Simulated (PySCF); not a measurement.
**Si4 (silicon tetramer) at 6 levels**

Aim: a comparison of 6 runs (HF/3-21G, B3LYP/aug-cc-pVDZ, M06-2X/aug-cc-pVDZ, TPSS/aug-cc-pVDZ, r2SCAN/aug-cc-pVDZ, wB97M-V/aug-cc-pVDZ) of Si4 (silicon tetramer). 

The calculation is run with PySCF 2.14.0.

2 further runs of the same task are left out: 2 set aside as unsound or not needed. Runs told in other sessions of the task aren't counted.

### 1 The system as given

The species is Si4 (4 atoms), meant as a singlet with charge 0. As SMILES, `[Si]1[Si][Si][Si]1`. Geometry: relaxed at GFN2-xTB.

Bond lengths: Si1–Si2 2.291 Å, Si2–Si3 2.291 Å, Si1–Si4 2.292 Å, Si3–Si4 2.291 Å. Angles: Si1–Si2–Si3 112.3°, Si2–Si1–Si4 67.7°, Si2–Si3–Si4 67.7°, Si1–Si4–Si3 112.3°. A long bond or contact: Si2–Si4 2.552 Å.

### 2 A single-point energy at HF/3-21G (run 1)

File input.py:

```python
from pyscf import gto, scf

molecule = gto.M(
    atom=[
    ('Si', (1.034120, -0.476140, 1.525080)),
    ('Si', (-0.921360, 0.442170, 0.763360)),
    ('Si', (-1.025220, 0.495440, -1.524760)),
    ('Si', (0.912460, -0.461460, -0.763680)),
],
    max_memory=1860,
    charge=0,
    verbose=4,
    basis='3-21g',
    spin=0,
)

mf = scf.RHF(molecule)
mf.conv_tol = 1e-10
mf.kernel()
if not mf.converged:
    mf = mf.newton().run(mf.mo_coeff, mf.mo_occ)

e_tot = mf.e_tot
print('E(%s) = %.9f' % ('HF', e_tot))
```

Run with:

```console
$ OMP_NUM_THREADS=1 python input.py
```

Standard output:

```text
PySCF version 2.14.0

[... 62 lines left out ...]
converged SCF energy = -1149.49810565951
E(HF) = -1149.498105660
```

Wall time 0.62 s (1 thread of Arm Neoverse V2, shared host); peak memory 0.11 GiB.

### 3 A single-point energy at B3LYP/aug-cc-pVDZ (run 2)

File job.py:

```python
# silicon tetramer
from pyscf import gto, dft

molecule = gto.M(
    atom=[
    ('Si', (1.034120, -0.476140, 1.525080)),
    ('Si', (-0.921360, 0.442170, 0.763360)),
    ('Si', (-1.025220, 0.495440, -1.524760)),
    ('Si', (0.912460, -0.461460, -0.763680)),
],
    max_memory=1860,
    verbose=3,
    charge=0,
    basis='aug-cc-pvdz',
)

mf = dft.RKS(molecule, xc='b3lyp')
mf.grids.level = 5
mf.conv_tol = 1e-10
mf.kernel()
if not mf.converged:
    mf = mf.newton().run(mf.mo_coeff, mf.mo_occ)

e_final = mf.e_tot
print('E(%s) = %.9f' % ('B3LYP', e_final))
```

Run with:

```console
$ OMP_NUM_THREADS=1 python job.py
```

Standard output:

```text
converged SCF energy = -1157.95704700162
E(B3LYP) = -1157.957047002
```

Run time: 17 s. Hardware: 1 thread of Arm Neoverse V2, shared host; peak memory 0.57 GiB.

Runs 3 to 5 aren't shown in full; the table further down has their settings and results.

### 4 A single-point energy at wB97M-V/aug-cc-pVDZ (run 6)

File input.py:

```python
from pyscf import gto, dft

system = gto.M(
    atom='Si 1.034120 -0.476140 1.525080; Si -0.921360 0.442170 0.763360; Si -1.025220 0.495440 -1.524760; Si 0.912460 -0.461460 -0.763680',
    spin=0,
    max_memory=1860,
    verbose=3,
    charge=0,
    basis='aug-cc-pvdz',
)

mf = dft.RKS(system, xc='wb97m-v')
mf.conv_tol = 1e-10
mf.nlcgrids.level = 1
mf.grids.level = 5
mf.kernel()
if not mf.converged:
    mf = mf.newton().run(mf.mo_coeff, mf.mo_occ)

e_tot = mf.e_tot
print(f'total energy: {e_tot:.8f} hartree')
```

Run with:

```console
$ OMP_NUM_THREADS=1 python input.py
```

Standard output:

```text
converged SCF energy = -1157.82838682233
total energy: -1157.82838682 hartree
```

It took 89 s on 1 thread of Arm Neoverse V2, shared host; peak memory 0.59 GiB.

### 5 All runs side by side

| run | level | integration grid | nlc grid | energy (Eh) | dipole moment (D) | HOMO energy (eV) | LUMO energy (eV) | wall time |
| --- | --- | --- | --- | --- | --- | --- | --- | --- |
| 1 | HF/3-21G | – | – | -1149.498106 | 0.03 | -8.17 | -1.16 | 0.62 s |
| 2 | B3LYP/aug-cc-pVDZ | 5 | – | -1157.957047 | 0.05 | -5.83 | -3.68 | 17 s |
| 3 | M06-2X/aug-cc-pVDZ | 5 | – | -1157.817562 | 0.05 | -6.74 | -2.91 | 34 s |
| 4 | TPSS/aug-cc-pVDZ | 5 | – | -1157.977593 | 0.06 | -5.21 | -4.28 | 34 s |
| 5 | r2SCAN/aug-cc-pVDZ | 5 | – | -1157.787330 | 0.06 | -5.30 | -4.33 | 33 s |
| 6 | wB97M-V/aug-cc-pVDZ | 5 | 1 | -1157.828387 | 0.05 | -7.83 | -1.82 | 89 s |

### 6 Outcome

```
            quantity           value
 run 6: total energy  -1157.82839 Eh
run 6: dipole moment          0.05 D
  run 6: HOMO energy        -7.83 eV
  run 6: LUMO energy        -1.82 eV
run 6: HOMO–LUMO gap         6.02 eV
```

The dipole moment (its size) runs from 0.03 D (HF/3-21G) to 0.06 D (r2SCAN/aug-cc-pVDZ). The two ends differ in method and basis. The HOMO–LUMO gap runs from 0.93 eV (TPSS/aug-cc-pVDZ) to 7.02 eV (HF/3-21G). Totals of different functionals can't be ranked against each other. All runs together took 3.5 min, the longest 89 s.
